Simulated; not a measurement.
# TaBr2: from a guess to a relaxed structure, part 2 of 2

The task: take a trial cell of TaBr2 to zero force and stress.

DFT PBE, scalar-relativistic, plane waves, PAW. The steps go on from the part before.

**5. Spin check on a coarse mesh**

input.yaml

```yaml
crystal:
  lattice:
    - [4.919397292, 0.0, 0.0]
    - [-2.459698646, 4.2603230262, 0.0]
    - [0.0, 0.0, 3.1625864188]
  atoms:
    - { symbol: Ta, position: [0.0, 0.0, 0.5], spin: 1.0 }
    - { symbol: Br, position: [0.6666666667, 0.3333333333, 0.5] }
    - { symbol: Br, position: [0.3333333333, 0.6666666667, 0.5] }
basis:
  ecutwfc: 420
kpoints:
  mp_grid: { grid: [6, 6, 6] }
hamiltonian:
  xc: pbe
scf:
  occupations: { method: gaussian, width: 0.1 }
  lower_state_search: "off"
output:
  forces: true
  stress: true
  eigenvalues: true
  populations: true
magnetization:
  spin_polarized: true
```

Launch:

```
$ dft run input.yaml --threads 1 --pin off --max-ram 2560MiB --backend cpu --events-out ev --progress --plain --runs-dir out
```

Standard output, cut to the lines that bear on the results:

```text
[...]
SCF converged after 16 iterations
Magnetization: 0.0000 μB (13.5000 up, 13.5000 down)
Absolute magnetization: 0.0000 μB (∫|ρ↑−ρ↓|, with the PAW one-centre terms)
Spin contamination: 0.0000 ħ² per cell (⟨S²⟩ above its minimum at these occupations)
Per-site moments (μB) at R_I (Å): [(7.150888962331233e-6, 1.1715888322023014), (1.4598344852051209e-8, 1.1715888322023014), (1.4598344837924782e-8, 1.1715888322023014)]
Free energy (F): -15497.298594 eV
[...]
E sigma→0 (E₀):  -15497.293597 eV
Entropy (-TS):   -0.009995 eV (-3.332 meV/atom)
Fermi energy:    11.021997 eV
[...]
--- Forces (eV/Å), atoms counted from 1 ---
  atom   1  Ta     0.00000000    -0.00000000     0.00000000
  atom   2  Br     0.00000000    -0.00000000     0.00000000
  atom   3  Br     0.00000000     0.00000000    -0.00000000
[...]
--- Stress (GPa, compression-positive) ---
       -0.053565       0.000000       0.000000
        0.000000      -0.053565      -0.000000
        0.000000      -0.000000      -0.213341
  P = ⅓ Tr σ = -0.1068 GPa (-1.068 kbar)
--- Band table (eV; the first three rows and the last of 56) ---
  k-point 0 ↑: bands = ["-58.2641", "-24.8974", "-24.8974", "-24.1153", "-7.2968", "-4.6355", "3.2685", "3.2685", "7.1091", "7.1091", "8.1220", "8.2914", "10.1464", "11.7584", "12.5717", "12.5717", "13.2177", "13.2177"]
[...]
--- Löwdin populations: 3 sites ---
  site symbol       q [e]    m [muB]
     0     Ta     12.6950     0.0000
     1     Br      7.0341    -0.0000
     2     Br      7.0341    -0.0000
  spilling = 0.008771 (of n_electrons = 27.000000)
```

It took 8.3 s on 1 thread of Arm Neoverse V2, shared host; peak memory 0.35 GiB.

Per atom:

```tsv
atom	Löwdin electrons
Ta1	12.70
Br2	7.03
Br3	7.03
```

The Löwdin counts miss 0.24 of the 27 electrons, which the atomic orbitals do not span, so they are no charges.

The same cell is solved with trial moments on Ta. The largest site moment that stays is 0.00 μB and the cell's total 0.00 μB. The workflow keeps spin only above 0.25 μB on a site, so the next run goes without spin.

**6. Full relaxation**

The end of the coarse run is made exact in the group found at a tolerance of 0.06 Å and reduced to its primitive cell.

input.yaml

```yaml
crystal:
  lattice:
    - [4.919397292, 0.0, 0.0]
    - [-2.459698646, 4.2603230262, 0.0]
    - [0.0, 0.0, 3.1625864188]
  atoms:
    - { symbol: Ta, position: [0.0, 0.0, 0.5] }
    - { symbol: Br, position: [0.6666666667, 0.3333333333, 0.5] }
    - { symbol: Br, position: [0.3333333333, 0.6666666667, 0.5] }
basis:
  ecutwfc: 420
kpoints:
  mp_grid: { grid: [12, 12, 14] }
hamiltonian:
  xc: pbe
scf:
  occupations: { method: gaussian, width: 0.1 }
output:
  forces: true
  stress: true
  eigenvalues: true
  write_density: true
  write_potential: true
  elf: true
  volumetric_format: npy
relax:
  adjacent_minimum: "off"
  f_tol: 0.01
  max_steps: 80
  cell: { stress_tol: 0.05 }
```

Launch:

```
$ dft run input.yaml --threads 1 --pin off --max-ram 2560MiB --backend cpu --events-out ev --progress --plain --runs-dir out
```

Standard output, cut to the lines that bear on the results:

```text
Warning: RAYON_NUM_THREADS=1 ignored (pool sized by the plan → 1); use --threads N
[...]
[... 4 set-up lines as earlier in the session ...]
[...]
Crystal: 3 atoms, lattice volume = 66.282 Å³
Basis set: ecut = 420 eV, 1301 PW (Γ), exchange–correlation on 72×72×48 points (8 copies of the dense FFT grid, shifted against one another)
Bands: 18, of which v1, the nominal top of the filled ones, is band 14 counted from 1 (13 counted from 0)
[... 1 set-up line as earlier in the session ...]
Space group: P6/mmm (ITA 191), of the structure as read, at distance tolerance 4.0e-5 Å
k-points: 152 of 2016
[...]
SCF iter   1: F=—  HF=-15497.294171 eV  |F-HF|=—  |Δ(HF+E_count)|=         —  Δρ=5.34e-3  dr2=2.24e-2  ethr=1.77e-3  ⟨swp⟩=5.9  Hψ=14615  notcnv=0
[...]
  P = ⅓ Tr σ = 0.0029 GPa (0.029 kbar)
--- Band table (eV; the first three rows and the last of 152) ---
  k-point 0: bands = ["-58.3004", "-24.9358", "-24.9358", "-24.1491", "-7.3418", "-4.6882", "3.2256", "3.2256", "7.0608", "7.0608", "8.1244", "8.2022", "10.0558", "11.7137", "12.5217", "12.5217", "13.1701", "13.1701"]
[...]
--- Relaxed structure (3 steps of the walk, 2 accepted, 1 SCFs on fresh bases) ---
  F+E_penalty+E_count = -15497.28754336 eV   max|allowed force component| = 2.837e-16 eV/Å   (the final SCF, on the basis selected at the relaxed cell)
  cell:  # Å, volume = 66.5145 Å³
    - [4.921410061810849, -1.1705503831281138e-33, -2.8152820032677876e-19]
    - [-2.4607050309054244, 4.2620661359685394, 1.407641001633902e-19]
    - [-1.8098909480405986e-19, 8.026927472520593e-34, 3.1710736766359826]
  atoms:
    - { symbol: Ta, position: [3.009265538105056e-36, 2.5114552902152764e-35, 0.49999999999999994] }
    - { symbol: Br, position: [0.6666666666666665, 0.3333333333333333, 0.49999999999999994] }
    - { symbol: Br, position: [0.3333333333333333, 0.6666666666666666, 0.49999999999999994] }
```

Run time: 42 s. Hardware: 1 thread of Arm Neoverse V2, shared host; peak memory 0.45 GiB.

Step by step:

```csv
step,E - E(step 1) (eV/cell),largest force component (eV/Å),pressure (GPa),volume (Å³)
1,0.0000,0.0000,0.23,66.28
2,0.0007,0.0000,-0.36,66.91
3,-0.0002,0.0000,0.00,66.51
4,-0.0003,0.0000,0.00,66.51
```

Step 1 is the start. Step 4 repeats the geometry before it on a plane-wave basis chosen anew for that cell, so its energy need not be comparable with the rows above. Step 2 was tried and not accepted.

|  | before | after | change |
| --- | --- | --- | --- |
| a (Å) | 4.919 | 4.921 | 0.0 % |
| b (Å) | 4.919 | 4.921 | 0.0 % |
| c (Å) | 3.163 | 3.171 | +0.3 % |
| volume (Å³/atom) | 22.09 | 22.17 | +0.4 % |
| shortest distance (Å) | 2.840 | 2.841 | 0.0 % |
| space group (0.01 Å) | P6/mmm | P6/mmm | same |

Forces and stress were held to the start's 24 operations: a distortion of lower symmetry was not tested.

Density in a lattice plane of the grid's cell (edges 4.92 and 4.92 Å, at 0.500 of the third edge), which holds Ta and Br.

Ten even steps from ' ' (0.17 e/Å³) to '@' (4.44 e/Å³):
```
%%@@##==..                            ..==%%@@%%
%%**--..                              ::==%%@@@@
==::          ..............          ..--++****
            ..::::::::::::..            ..::::..
          ..::::......::::..                    
        ..::....    ..::::..                    
      ....::..      ..::..                      
      ........    ..::..                        
      ....::::..::....            ........      
      ....::::::....          ....::::::....    
        ........            ....::..::::....    
                          ..::..    ........    
                        ..::..      ..::....    
                      ..::::..    ....::..      
                      ..::::......::::..        
  ..::::..            ..::::::::::::..          
==****++--..          ..............          ::
%%@@@@%%==::                              ..--**
%%%%@@%%==..                            ..==##@@
**%%@@##--                              --##@@%%
```
Columns run along the first of these edges and rows up along the second, over one cell in 24 and 20 even steps from the bottom left corner. Atoms in the plane (fractional): Ta at (0.00, 0.00), Br at (0.67, 0.33), Br at (0.33, 0.67).

ELF in the same plane.

Ten even steps from ' ' (0.00) to '@' (0.88):
```
::++%%**--....::----------------::....==##%%++::
####**--..::==**############**++--....==##%%##**
##++::..--**%%@@@@@@%%%%@@@@%%##==....==**##%%##
::....--##@@@@@@%%**++##@@@@@@##==....::==++++==
....--**@@@@@@++::  ::++@@@@@@**--..............
..::++%%@@%%==..    ..++@@@@##==::....::::::....
..::**%%@@**..      --##@@##==::::--==++++++==::
..--**%%%%==      ::**%%##==::::==##%%@@%%##++::
..::**%%%%**====++##%%**--::--++%%@@@@@@@@%%**--
..--**%%@@@@@@@@@@%%**--::--**%%@@@@@@@@@@%%**--
..--**%%@@@@@@@@%%++--::--**%%##++====**%%%%**::
..::++##%%@@%%##==::::==##%%**::      ==%%%%**--
..::==++++++==--::::==##@@##--      ..**@@%%**::
......::::::....::==##@@@@++..    ..==%%@@%%++::
................--**@@@@@@++::  ::++@@@@@@**--..
::==++++==::....==##@@@@@@##++**%%@@@@@@##--....
####%%##**==....==##%%@@@@%%%%@@@@@@%%**--..::++
##**##%%##==....--++**############**==::..--**##
::::++%%##==....::----------------::....--**%%++
  ..**%%**::..........................::**%%**..
```
Columns run along the first of these edges and rows up along the second, over one cell in 24 and 20 even steps from the bottom left corner. Atoms in the plane (fractional): Ta at (0.00, 0.00), Br at (0.67, 0.33), Br at (0.33, 0.67).

Both are smooth fields of the valence electrons: close to the nuclei they are not physical.

Maxima of ELF outside the ion cores: 0.90 in the shell around Br, 0.8 Å from Br; 0.89 beside Br, off the lines to its neighbours, 0.9 Å from Br; 0.56 between the atoms, 1.7 Å from Ta.

**7. What came out**

This closing draws on all 2 parts. Changes of volume or cell count from the first structure of part 1.

| quantity | value |
| --- | --- |
| symmetry at the end (tolerance 0.05 Å) | space group P6/mmm (No. 191) |
| conventional cell | a = 4.921 Å, b = 4.921 Å, c = 3.171 Å, α = 90.00°, β = 90.00°, γ = 120.00° |
| volume | 22.17 Å³/atom |
| energy over the elements | +0.44 eV/atom |
| gap on the mesh | none (metal) |

**Reading.** The space group P6/mmm (No. 191) is kept, and the volume per atom shrinks by 19.5 % from the first guess. The formation energy is positive, so the separate elements lie lower. No finished test with a distortion of lower symmetry is shown, so the end may be a saddle point. Spin-orbit coupling is left out for Ta. Some metallic runs here have no spin polarisation while others do, so their energies compare only roughly. Other magnetic orders were not searched.
